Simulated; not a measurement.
# CrRe3: a trial structure relaxed, part 3 of 3

Aim: relax CrRe3 from this start, A15 type (Pm-3n, No. 223), and see where it ends.

DFT PBE, scalar-relativistic, plane waves, PAW.

## 4. The relaxation

input.yaml reads:

```yaml
crystal:
  lattice:
    - [4.8654801199, 0.0, 0.0]
    - [0.0, 4.8654801199, 0.0]
    - [0.0, 0.0, 4.8654801199]
  atoms:
    - { symbol: Cr, position: [0.0, 0.0, 0.0] }
    - { symbol: Cr, position: [0.5, 0.5, 0.5] }
    - { symbol: Re, position: [0.0, 0.5, 0.25] }
    - { symbol: Re, position: [0.0, 0.5, 0.75] }
    - { symbol: Re, position: [0.25, 0.0, 0.5] }
    - { symbol: Re, position: [0.75, 0.0, 0.5] }
    - { symbol: Re, position: [0.5, 0.75, 0.0] }
    - { symbol: Re, position: [0.5, 0.25, 0.0] }
basis:
  ecutwfc: 420
kpoints:
  mp_grid: { grid: [8, 8, 8] }
hamiltonian:
  xc: pbe
scf:
  occupations: { method: gaussian, width: 0.1 }
output:
  forces: true
  stress: true
  eigenvalues: true
relax:
  adjacent_minimum: "off"
  f_tol: 0.01
  max_steps: 80
  cell: { stress_tol: 0.05 }
```

Command:

```sh
dft run input.yaml --threads 1 --pin off --max-ram 2560MiB --backend cpu --events-out ev --progress --plain --runs-dir out
```

What it wrote:

```text
Warning: RAYON_NUM_THREADS=1 ignored (pool sized by the plan → 1); use --threads N
Engine: dft, x86_64-unknown-linux-gnu
Pseudopotentials: kind: paw
Pseudopotential: Cr, paw, valence charge 14, recommended cutoff 420 eV (normal), Cr.paw
Pseudopotential: Re, paw, valence charge 15, recommended cutoff 420 eV (normal), Re.paw
Functional definition: PBE
  parameter kappa = 0.804
  parameter beta = 0.06672455060314922
  exchange = pbe_x(kappa = kappa, mu = beta*pi^2/3)
  correlation = pbe_c(beta = beta)
Crystal: 8 atoms, lattice volume = 115.180 Å³
Basis set: ecut = 420 eV, 2301 PW (Γ), exchange–correlation on 72×72×72 points (8 copies of the dense FFT grid, shifted against one another)
Bands: 71, of which v1, the nominal top of the filled ones, is band 59 counted from 1 (58 counted from 0)
Symmetry: 48 space group operations
Space group: Pm-3n (ITA 223), of the structure as read, at distance tolerance 4.9e-5 Å
k-points: 35 of 512
Non-local potential: Cr, projectors of the file, l = 0: 3, l = 1: 2, l = 2: 3, l = 3: 1
Non-local potential: Re, projectors of the file, l = 0: 3, l = 1: 2, l = 2: 2, l = 3: 1
PAW form: soft (Blöchl's): semilocal exchange-correlation on the pseudo side does not see the compensation charge
PAW one-centre angular grid: Cr, 590 points (default); XC on 64 Gauss nodes
PAW one-centre angular grid: Re, 590 points (default); XC on 64 Gauss nodes
Initial density: superposition of atomic densities (neutral atoms: chi_scale 0, normalization atom), corrected by the library's trained network
Initial wavefunctions: pseudopotential atomic-orbital guess
Functional: x = pbe(κ = 0.804, μ = 0.2195149727645171), c = pbe(β = 0.06672455060314922)
SCF iter   1: F=—  HF=-71962.926167 eV  |F-HF|=—  |Δ(HF+E_count)|=         —  Δρ=1.24e-2  dr2=2.11e-1  ethr=1.77e-3  ⟨swp⟩=4.3  Hψ=7817  notcnv=0
preconditioner: auto → Kerker (q_TF=auto, 2.739 Å⁻¹)  [metal: Δε(μ)=0.026 eV  Ē_g=4.834 eV  σ=0.100 eV  W_gap=0.15  n_scr=32 (ndim 8)  ℏωp=25.4 eV  f_vac=0.000  D(μ)=7.54/eV (n_scr^D=80)]
SCF iter   2: F=—  HF=-71962.913382 eV  |F-HF|=—  |Δ(HF+E_count)|=   1.28e-2  Δρ=5.05e-3  dr2=3.25e-2  ethr=1.78e-4  ⟨swp⟩=1.0  Hψ=2870  notcnv=0
SCF iter   3: F=—  HF=-71962.910346 eV  |F-HF|=—  |Δ(HF+E_count)|=   3.04e-3  Δρ=9.37e-4  dr2=1.00e-3  ethr=2.76e-5  ⟨swp⟩=1.8  Hψ=2539  notcnv=0
SCF iter   4: F=—  HF=-71962.910379 eV  |F-HF|=—  |Δ(HF+E_count)|=   3.25e-5  Δρ=2.29e-4  dr2=3.45e-5  ethr=8.47e-7  ⟨swp⟩=2.0  Hψ=3092  notcnv=0
SCF iter   5: F=—  HF=-71962.910309 eV  |F-HF|=—  |Δ(HF+E_count)|=   7.01e-5  Δρ=3.66e-5  dr2=2.14e-6  ethr=2.93e-8  ⟨swp⟩=2.1  Hψ=3352  notcnv=0
SCF iter   6: F=—  HF=-71962.910309 eV  |F-HF|=—  |Δ(HF+E_count)|=   1.59e-7  Δρ=8.96e-6  dr2=1.12e-7  ethr=1.82e-9  ⟨swp⟩=2.2  Hψ=3272  notcnv=0
SCF iter   7: F=-71962.910309 eV  HF=-71962.910309 eV  |F-HF|=9.46e-10  |Δ(HF+E_count)|=   1.78e-8  Δρ=1.19e-6  dr2=1.71e-9  ethr=8.47e-11  ⟨swp⟩=6.9  Hψ=7783  notcnv=0
SCF 1 converged in 7 iterations: F = -71962.910309 eV  dr2 = 1.71e-9
relax step   1: F+E_penalty+E_count = -71962.91030855 eV  Δ(F+E_penalty+E_count) = +0.000e0 eV  max|allowed force component| = 7.047e-18 eV/Å  Δτ_max = 0.0000 Å  P = -0.930 GPa  Ω = 115.180 Å³  (7 SCF iters, dr2 threshold 1.00e-7 eV, accepted)
Crystal: 8 atoms, lattice volume = 114.311 Å³
Basis set: ecut = 420 eV, 2205 PW (Γ), exchange–correlation on 72×72×72 points (8 copies of the dense FFT grid, shifted against one another)
Initial density: handed on by an earlier stage of this run
Initial wavefunctions: those handed on with the density
iter 1 solved again at ethr=2.27e-6 eV; its pass at ethr=3.10e-3 eV (dr2=2.67e-3 eV) is discarded
SCF iter   1: F=—  HF=-71962.909641 eV  |F-HF|=—  |Δ(HF+E_count)|=         —  Δρ=1.33e-3  dr2=2.82e-3  ethr=2.27e-6  ⟨swp⟩=2.2  Hψ=10235  notcnv=0
preconditioner: auto → Kerker (q_TF=auto, 2.743 Å⁻¹)  [metal: Δε(μ)=0.020 eV  Ē_g=4.883 eV  σ=0.100 eV  W_gap=0.11  n_scr=32 (ndim 8)  ℏωp=25.5 eV  f_vac=0.000  D(μ)=7.42/eV (n_scr^D=80)]
SCF iter   2: F=—  HF=-71962.909509 eV  |F-HF|=—  |Δ(HF+E_count)|=   1.32e-4  Δρ=4.49e-4  dr2=3.46e-4  ethr=2.27e-6  ⟨swp⟩=1.6  Hψ=2520  notcnv=0
SCF iter   3: F=—  HF=-71962.909424 eV  |F-HF|=—  |Δ(HF+E_count)|=   8.59e-5  Δρ=9.71e-5  dr2=1.16e-5  ethr=2.93e-7  ⟨swp⟩=1.8  Hψ=2552  notcnv=0
SCF iter   4: F=—  HF=-71962.909424 eV  |F-HF|=—  |Δ(HF+E_count)|=   5.79e-7  Δρ=3.33e-5  dr2=1.21e-6  ethr=9.82e-9  ⟨swp⟩=2.0  Hψ=2831  notcnv=0
iter 5 did not close the SCF: its close was put off for the readings that it lacked (scf_convergence_deferred on its scf_iter line)
SCF iter   5: F=-71962.909424 eV  HF=-71962.909424 eV  |F-HF|=1.22e-8  |Δ(HF+E_count)|=   6.88e-8  Δρ=3.93e-6  dr2=1.97e-8  ethr=1.03e-9  ⟨swp⟩=2.0  Hψ=2721  notcnv=0
SCF iter   6: F=-71962.909424 eV  HF=-71962.909424 eV  |F-HF|=5.82e-11  |Δ(HF+E_count)|=  6.40e-10  Δρ=7.44e-7  dr2=3.97e-10  ethr=1.67e-11  ⟨swp⟩=1.9  Hψ=6112  notcnv=0
SCF 2 converged in 6 iterations: F = -71962.909424 eV  dr2 = 3.97e-10
relax step   2: F+E_penalty+E_count = -71962.90942410 eV  Δ(F+E_penalty+E_count) = +8.845e-4 eV  max|allowed force component| = 2.006e-17 eV/Å  Δτ_max = 0.0000 Å  P = +1.579 GPa  Ω = 114.311 Å³  energy of the carried Pulay correction = +8.270e-4 eV  (6 SCF iters, dr2 threshold 8.00e-7 eV, rejected (line search))
Crystal: 8 atoms, lattice volume = 114.856 Å³
iter 1 solved again at ethr=9.28e-7 eV; its pass at ethr=3.10e-3 eV (dr2=1.10e-3 eV) is discarded
SCF iter   1: F=—  HF=-71962.911686 eV  |F-HF|=—  |Δ(HF+E_count)|=         —  Δρ=8.39e-4  dr2=1.14e-3  ethr=9.28e-7  ⟨swp⟩=2.4  Hψ=10051  notcnv=0
preconditioner: auto → Kerker (q_TF=auto, 2.741 Å⁻¹)  [metal: Δε(μ)=0.015 eV  Ē_g=4.851 eV  σ=0.100 eV  W_gap=0.08  n_scr=32 (ndim 8)  ℏωp=25.5 eV  f_vac=0.000  D(μ)=7.49/eV (n_scr^D=80)]
SCF iter   2: F=—  HF=-71962.911628 eV  |F-HF|=—  |Δ(HF+E_count)|=   5.78e-5  Δρ=2.87e-4  dr2=1.42e-4  ethr=9.28e-7  ⟨swp⟩=1.5  Hψ=2512  notcnv=0
SCF iter   3: F=—  HF=-71962.911623 eV  |F-HF|=—  |Δ(HF+E_count)|=   5.22e-6  Δρ=5.99e-5  dr2=4.35e-6  ethr=1.20e-7  ⟨swp⟩=1.8  Hψ=2553  notcnv=0
SCF iter   4: F=—  HF=-71962.911566 eV  |F-HF|=—  |Δ(HF+E_count)|=   5.71e-5  Δρ=2.05e-5  dr2=4.64e-7  ethr=3.69e-9  ⟨swp⟩=2.1  Hψ=2890  notcnv=0
SCF iter   5: F=—  HF=-71962.911566 eV  |F-HF|=—  |Δ(HF+E_count)|=   2.56e-8  Δρ=2.44e-6  dr2=7.77e-9  ethr=3.93e-10  ⟨swp⟩=2.0  Hψ=2710  notcnv=0
SCF iter   6: F=—  HF=-71962.911566 eV  |F-HF|=—  |Δ(HF+E_count)|=  1.89e-10  Δρ=4.22e-7  dr2=1.24e-10  ethr=6.59e-12  ⟨swp⟩=2.0  Hψ=3210  notcnv=0
SCF iter   7: F=-71962.911566 eV  HF=-71962.911566 eV  |F-HF|=1.46e-11  |Δ(HF+E_count)|=  1.46e-11  Δρ=8.59e-8  dr2=6.98e-12  ethr=1.00e-12  ⟨swp⟩=4.2  Hψ=7728  notcnv=0
the search or the solves at the SCF's close seem to have found levels that the self-consistency loop had missed (the run counts 1). By its estimate they hold under 1e-12 electrons; where the run keeps them, the occupations were computed again with them
SCF 3 converged in 7 iterations: F = -71962.911566 eV  dr2 = 6.98e-12
relax step   3: F+E_penalty+E_count = -71962.91156587 eV  Δ(F+E_penalty+E_count) = -1.257e-3 eV  max|allowed force component| = 3.462e-17 eV/Å  Δτ_max = 0.0000 Å  P = -0.008 GPa  Ω = 114.856 Å³  energy of the carried Pulay correction = +3.073e-4 eV  (7 SCF iters, accepted)
Initial wavefunctions: pseudopotential atomic-orbital guess (no wavefunctions were taken with the density)
iter 1 solved again at ethr=7.42e-8 eV; its pass at ethr=3.10e-3 eV (dr2=8.75e-5 eV) is discarded
SCF iter   1: F=—  HF=-71962.911264 eV  |F-HF|=—  |Δ(HF+E_count)|=         —  Δρ=1.28e-5  dr2=2.74e-8  ethr=7.42e-8  ⟨swp⟩=3.0  Hψ=13674  notcnv=0
preconditioner: auto → Kerker (q_TF=auto, 2.741 Å⁻¹)  [metal: Δε(μ)=0.017 eV  Ē_g=4.853 eV  σ=0.100 eV  W_gap=0.09  n_scr=32 (ndim 8)  ℏωp=25.5 eV  f_vac=0.000  D(μ)=7.48/eV (n_scr^D=80)]
SCF iter   2: F=—  HF=-71962.911202 eV  |F-HF|=—  |Δ(HF+E_count)|=   6.24e-5  Δρ=6.53e-6  dr2=6.78e-9  ethr=2.32e-11  ⟨swp⟩=3.0  Hψ=4810  notcnv=0
SCF iter   3: F=—  HF=-71962.911202 eV  |F-HF|=—  |Δ(HF+E_count)|=   1.85e-9  Δρ=8.04e-7  dr2=3.10e-10  ethr=5.75e-12  ⟨swp⟩=2.3  Hψ=4413  notcnv=0
iter 4 did not close the SCF: its close was put off for the readings that it lacked (scf_convergence_deferred on its scf_iter line)
SCF iter   4: F=-71962.911202 eV  HF=-71962.911202 eV  |F-HF|=5.82e-11  |Δ(HF+E_count)|=  1.46e-11  Δρ=1.56e-7  dr2=1.04e-11  ethr=1.00e-12  ⟨swp⟩=1.0  Hψ=2485  notcnv=0
iter 5 did not close the SCF: its close was put off for the readings that it lacked (scf_convergence_deferred on its scf_iter line)
SCF iter   5: F=-71962.911202 eV  HF=-71962.911202 eV  |F-HF|=4.37e-11  |Δ(HF+E_count)|=  4.37e-11  Δρ=2.95e-8  dr2=6.56e-13  ethr=1.00e-12  ⟨swp⟩=1.0  Hψ=2485  notcnv=0
iter 6 did not close the SCF: its close was put off for the readings that it lacked (scf_convergence_deferred on its scf_iter line)
SCF iter   6: F=-71962.911202 eV  HF=-71962.911202 eV  |F-HF|=0.00e0  |Δ(HF+E_count)|=  4.37e-11  Δρ=1.89e-8  dr2=5.56e-13  ethr=1.00e-12  ⟨swp⟩=1.0  Hψ=2485  notcnv=0
iter 7 did not close the SCF: its close was put off for the readings that it lacked (scf_convergence_deferred on its scf_iter line)
SCF iter   7: F=-71962.911202 eV  HF=-71962.911202 eV  |F-HF|=1.46e-11  |Δ(HF+E_count)|=  2.91e-11  Δρ=8.80e-9  dr2=1.14e-13  ethr=1.00e-12  ⟨swp⟩=1.0  Hψ=2485  notcnv=0
SCF iter   8: F=-71962.911202 eV  HF=-71962.911202 eV  |F-HF|=1.46e-11  |Δ(HF+E_count)|=  2.91e-11  Δρ=3.33e-9  dr2=1.68e-14  ethr=1.00e-12  ⟨swp⟩=1.0  Hψ=5110  notcnv=0
SCF 4 converged in 8 iterations: F = -71962.911202 eV  dr2 = 1.68e-14
relax step   4: F+E_penalty+E_count = -71962.91120155 eV  Δ(F+E_penalty+E_count) = +3.643e-4 eV  max|allowed force component| = 1.608e-17 eV/Å  Δτ_max = 0.0000 Å  P = -0.008 GPa  Ω = 114.856 Å³  stress off target by 7.54e-3 GPa  SCF on the basis re-selected at this cell (its energy is not comparable with the rows above)  (8 SCF iters)
basis re-selected at this cell: Δ(F+E_penalty+E_count) = +3.643e-4 eV, ΔP = +0.000 GPa vs the last step (what re-selecting the basis moved, of the pressure what is left beyond the Pulay correction that the steps carried, after the strain that the cell walked since its last selection, with what the two solves' SCF thresholds leave and, on support functions, any second-order correction that the steps lacked; it is no measure of the basis error at this ecutwfc). This SCF's stress stands 7.54e-3 GPa from its target on what of the cell is left free (relax.cell.stress_tol is 5.00e-2 GPa) and its largest allowed force component is 1.61e-17 eV/Å (relax.f_tol is 1.00e-2 eV/Å): within both
SCF converged after 8 iterations
Free energy (F): -71962.911202 eV
Harris-Foulkes:  -71962.911202 eV  (|F-HF|=1.46e-11)
Internal energy: -71962.873817 eV  (E = F + TS)
E sigma→0 (E₀):  -71962.892509 eV
Entropy (-TS):   -0.037385 eV (-4.673 meV/atom)
Fermi energy:    22.801946 eV
--- Per-component energies (eV) ---
  E_band       = -794.809778
  E_kinetic    = 3927.691732
  E_local      = -7204.093245  (includes V_loc(G=0)·N_el)
  E_nonlocal   = 447.842659
  E_hartree    = 2775.610929
  E_xc         = -2702.515959
  E_vxc        = -2179.869161  (∫ρ·V_xc dr)
  E_paw        = -54342.828097  (= ΣΔE_a)
  E_vpaw       = -1337.603897  (= ΣTr[D̂ρ^β])
  E_aug_tail   = 0.000274  (compensation charges beyond the density's cutoff)
  E_ewald      = -14864.582110
  E_smearing   = -0.037385  (= −TS)
  E_closure    = -0.000000  (closes the sum)
  Σ components = -71962.911202   (vs F -71962.911202, Δ=0.00e0)
--- Forces (eV/Å), atoms counted from 1 ---
  atom   1  Cr     0.00000000     0.00000000     0.00000000
  atom   2  Cr     0.00000000     0.00000000     0.00000000
  atom   3  Re     0.00000000    -0.00000000     0.00000000
  atom   4  Re    -0.00000000     0.00000000     0.00000000
  atom   5  Re    -0.00000000    -0.00000000    -0.00000000
  atom   6  Re    -0.00000000     0.00000000     0.00000000
  atom   7  Re     0.00000000     0.00000000     0.00000000
  atom   8  Re    -0.00000000     0.00000000    -0.00000000
  max |Σ_I F_I| component: 2.86e-17 eV/Å
--- Stress (GPa, compression-positive) ---
       -0.007538      -0.000000       0.000000
       -0.000000      -0.007538      -0.000000
        0.000000      -0.000000      -0.007538
  P = ⅓ Tr σ = -0.0075 GPa (-0.075 kbar)
--- Band table (eV; the first three rows and the last of 35) ---
  k-point 0: bands = ["-57.7454", "-57.7051", "-57.7051", "-57.5423", "-57.5423", "-57.5423", "-48.9219", "-48.9213", "-20.6075", "-20.6075", "-20.4542", "-20.4022", "-20.4022", "-20.4022", "-20.3321", "-20.3321", "-20.3321", "-19.6821", "-19.6821", "-19.6821", "-19.4413", "-19.4413", "-19.4413", "-19.3870", "-19.3870", "-19.3870", "-19.3337", "-19.3337", "-19.3337", "-18.6359", "-18.6359", "-18.6359", "12.9289", "16.1021", "16.1021", "17.0147", "17.0147", "17.0147", "17.5295", "17.6852", "18.5687", "18.5687", "18.5687", "18.9058", "19.0628", "19.0628", "19.0628", "19.9283", "19.9283", "19.9520", "19.9520", "19.9520", "21.0553", "21.0553", "22.0002", "22.0002", "22.0002", "23.1142", "23.1142", "23.1142", "23.2615", "23.2615", "23.3768", "23.3768", "23.3768", "24.5433", "24.5433", "25.4626", "25.4626", "25.4626", "25.8905"]
  k-point 1: bands = ["-57.7424", "-57.7062", "-57.7005", "-57.5490", "-57.5423", "-57.5423", "-48.9219", "-48.9214", "-20.6153", "-20.5749", "-20.4438", "-20.4007", "-20.4007", "-20.3716", "-20.3353", "-20.3353", "-20.3143", "-19.6846", "-19.6846", "-19.6795", "-19.4423", "-19.4423", "-19.4374", "-19.4081", "-19.3786", "-19.3786", "-19.3379", "-19.3367", "-19.3367", "-18.7160", "-18.6363", "-18.6363", "13.0750", "16.0313", "16.2563", "16.8016", "17.0702", "17.0702", "17.5877", "18.0448", "18.3796", "18.6189", "18.6189", "18.8272", "18.8272", "18.9192", "19.0665", "19.3634", "20.1104", "20.2039", "20.2039", "20.2232", "21.0736", "21.2357", "21.8836", "21.8836", "22.0670", "22.6229", "23.0638", "23.0638", "23.1022", "23.2701", "23.5235", "23.5235", "24.0463", "24.3778", "24.4035", "25.4271", "25.4271", "25.5968", "25.7410"]
  k-point 2: bands = ["-57.7353", "-57.7094", "-57.6857", "-57.5680", "-57.5423", "-57.5423", "-48.9219", "-48.9215", "-20.6280", "-20.5656", "-20.3972", "-20.3972", "-20.3531", "-20.3425", "-20.3425", "-20.2759", "-20.2611", "-19.6904", "-19.6904", "-19.6703", "-19.4650", "-19.4420", "-19.4420", "-19.4258", "-19.3613", "-19.3613", "-19.3497", "-19.3437", "-19.3437", "-18.9404", "-18.6371", "-18.6371", "13.4918", "15.8424", "16.5061", "16.5317", "17.2174", "17.2174", "17.8845", "18.0926", "18.3061", "18.4087", "18.4087", "18.8057", "18.8057", "18.9552", "19.0724", "19.1314", "20.2864", "20.4885", "20.6309", "20.6309", "21.1037", "21.4323", "21.6060", "21.6060", "22.0200", "22.2568", "22.8659", "22.8659", "23.0717", "23.3202", "23.8408", "23.8408", "24.0641", "24.0867", "24.6440", "25.4305", "25.4305", "25.4891", "25.4941"]
  k-point 34: bands = ["-57.6309", "-57.6309", "-57.6309", "-57.6309", "-57.6309", "-57.6309", "-48.9221", "-48.9221", "-20.3404", "-20.3404", "-20.3404", "-20.3404", "-20.3404", "-20.3404", "-19.7175", "-19.7175", "-19.6504", "-19.6504", "-19.6504", "-19.6504", "-19.6504", "-19.6504", "-19.4404", "-19.4404", "-19.4404", "-19.4404", "-19.4404", "-19.4404", "-19.3974", "-19.3974", "-19.3974", "-19.3974", "17.1540", "17.1540", "17.1540", "17.1540", "17.1540", "17.1540", "18.1380", "18.1380", "19.1405", "19.1405", "19.1405", "19.1405", "19.1405", "19.1405", "19.2393", "19.2393", "19.2393", "19.2393", "20.5121", "20.5121", "20.5121", "20.5121", "20.5121", "20.5121", "22.9051", "22.9051", "22.9051", "22.9051", "22.9051", "22.9051", "24.3640", "24.3640", "24.3640", "24.3640", "24.3640", "24.3640", "24.4432", "24.4432", "24.4432"]
--- Relaxed structure (3 steps of the walk, 2 accepted, 1 SCFs on fresh bases) ---
  F+E_penalty+E_count = -71962.91120155 eV   max|allowed force component| = 1.608e-17 eV/Å   (the final SCF, on the basis selected at the relaxed cell)
  cell:  # Å, volume = 114.8563 Å³
    - [4.860917475116794, 1.925929944387236e-34, 6.419766481290786e-35]
    - [6.419766481290786e-35, 4.860917475116794, -6.419766481290786e-35]
    - [6.419766481290786e-35, -6.419766481290786e-35, 4.860917475116794]
  atoms:
    - { symbol: Cr, position: [3.028038789028863e-36, 4.751443844486775e-37, 2.3193488596816825e-37] }
    - { symbol: Cr, position: [0.5, 0.5, 0.5] }
    - { symbol: Re, position: [6.571488435764772e-37, 0.5, 0.25] }
    - { symbol: Re, position: [3.955778332901535e-36, 0.5, 0.7500000000000001] }
    - { symbol: Re, position: [0.25, 2.0627708920793968e-35, 0.5] }
    - { symbol: Re, position: [0.7500000000000001, -2.2254474440431808e-35, 0.5] }
    - { symbol: Re, position: [0.5, 0.7500000000000001, 2.5770542885352297e-38] }
    - { symbol: Re, position: [0.5, 0.25, -3.2728589464397076e-36] }
```

Run time: 39 s. Hardware: 1 thread of Intel Xeon 6975P-C (Granite Rapids), shared host; peak memory 0.56 GiB.

Relaxation path:

```csv
step,E - E(step 1) (eV/cell),largest force component (eV/Å),pressure (GPa),volume (Å³)
1,0.0000,0.0000,-0.93,115.18
2,0.0009,0.0000,1.58,114.31
3,-0.0013,0.0000,-0.01,114.86
4,-0.0009,0.0000,-0.01,114.86
```

Step 1 is the start. Step 4 repeats the geometry before it on a plane-wave basis chosen anew for that cell, so its energy need not be comparable with the rows above. Step 2 was tried and not accepted.

|  | before | after | change |
| --- | --- | --- | --- |
| a (Å) | 4.865 | 4.861 | -0.1 % |
| b (Å) | 4.865 | 4.861 | -0.1 % |
| c (Å) | 4.865 | 4.861 | -0.1 % |
| volume (Å³/atom) | 14.40 | 14.36 | -0.3 % |
| shortest distance (Å) | 2.433 | 2.430 | -0.1 % |
| space group (0.01 Å) | Pm-3n | Pm-3n | same |

Forces and stress were held to the start's 48 operations: a distortion of lower symmetry was not tested.

## 5. Changing settings: xc r2scan, chi_scale 0.3, ecutwfc left out

input.yaml reads:

```yaml
crystal:
  lattice:
    - [4.8609174751, 0.0, 0.0]
    - [0.0, 4.8609174751, 0.0]
    - [0.0, 0.0, 4.8609174751]
  atoms:
    - { symbol: Cr, position: [0.0, 0.0, 0.0] }
    - { symbol: Cr, position: [0.5, 0.5, 0.5] }
    - { symbol: Re, position: [0.0, 0.5, 0.25] }
    - { symbol: Re, position: [0.0, 0.5, 0.75] }
    - { symbol: Re, position: [0.25, 0.0, 0.5] }
    - { symbol: Re, position: [0.75, 0.0, 0.5] }
    - { symbol: Re, position: [0.5, 0.75, 0.0] }
    - { symbol: Re, position: [0.5, 0.25, 0.0] }
kpoints:
  mp_grid: { grid: [8, 8, 8] }
hamiltonian:
  xc: r2scan
scf:
  occupations: { method: gaussian, width: 0.1 }
  initial_density: { chi_scale: 0.3 }
output:
  forces: true
  eigenvalues: true
  stress: true
```

Command:

```sh
dft run input.yaml --threads 1 --pin off --max-ram 2560MiB --backend cpu --events-out ev --progress --plain --runs-dir out
```

What it wrote, shortened:

```text
Warning: RAYON_NUM_THREADS=1 ignored (pool sized by the plan → 1); use --threads N
[...]
[... 1 set-up line as earlier in the session ...]
Pseudopotential: Cr, paw, valence charge 14, recommended cutoff 500 eV (meta_gga), Cr.paw
Pseudopotential: Re, paw, valence charge 15, recommended cutoff 500 eV (meta_gga), Re.paw
Functional definition: r2SCAN
[...]
Crystal: 8 atoms, lattice volume = 114.856 Å³
[...]
  atom   5  Re    -0.00000000    -0.00000000     0.00000000
  atom   6  Re    -0.00000000     0.00000000    -0.00000000
  atom   7  Re     0.00000000     0.00000000     0.00000000
  atom   8  Re     0.00000000     0.00000000     0.00000000
[...]
--- Stress (GPa, compression-positive) ---
       -6.336013      -0.000000       0.000000
       -0.000000      -6.336013       0.000000
        0.000000       0.000000      -6.336013
  P = ⅓ Tr σ = -6.3360 GPa (-63.360 kbar)
--- Band table (eV; the first three rows and the last of 35) ---
[...]
```

Run time: 19 s. Hardware: 1 thread of Intel Xeon 6975P-C (Granite Rapids), shared host; peak memory 0.73 GiB.

```tsv
run	ending	energy change	pressure (GPa)	gap (eV)	force (eV/Å)	cycles	time
step 4	converged	-	0.0	0.00	0.00	-	39 s
variant	converged	not comparable	-6.3	0.00	0.00	10	19 s
```

After a change of functional the difference of the totals has no physical meaning; the pressure goes from 0.0 to -6.3 GPa. The cutoff changed too.

## 6. Results

The summary covers parts 1 to 3. Changes of volume or cell count from the first structure of part 1.

Formation energies count from the elements, computed with the same settings in runs not shown here.

```
                          quantity                                                                      value
                              cell  a = 4.861 Å, b = 4.861 Å, c = 4.861 Å, α = 90.00°, β = 90.00°, γ = 90.00°
                       space group                                                            Pm-3n (No. 223)
                            volume                                                              14.36 Å³/atom
                   gap on the mesh                                                               none (metal)
formation energy from the elements                                                             +0.133 eV/atom
```

**Reading.** The space group stayed Pm-3n, and from the first guess the volume went from 14.69 to 14.36 Å³/atom. The formation energy of +0.13 eV/atom is positive, so the elements lie lower than this structure; another structure of the compound can lie lower. Spin-orbit coupling is left out for Re. A spin-polarised run here lost its starting moments, which speaks against magnetism, though one start doesn't rule it out.
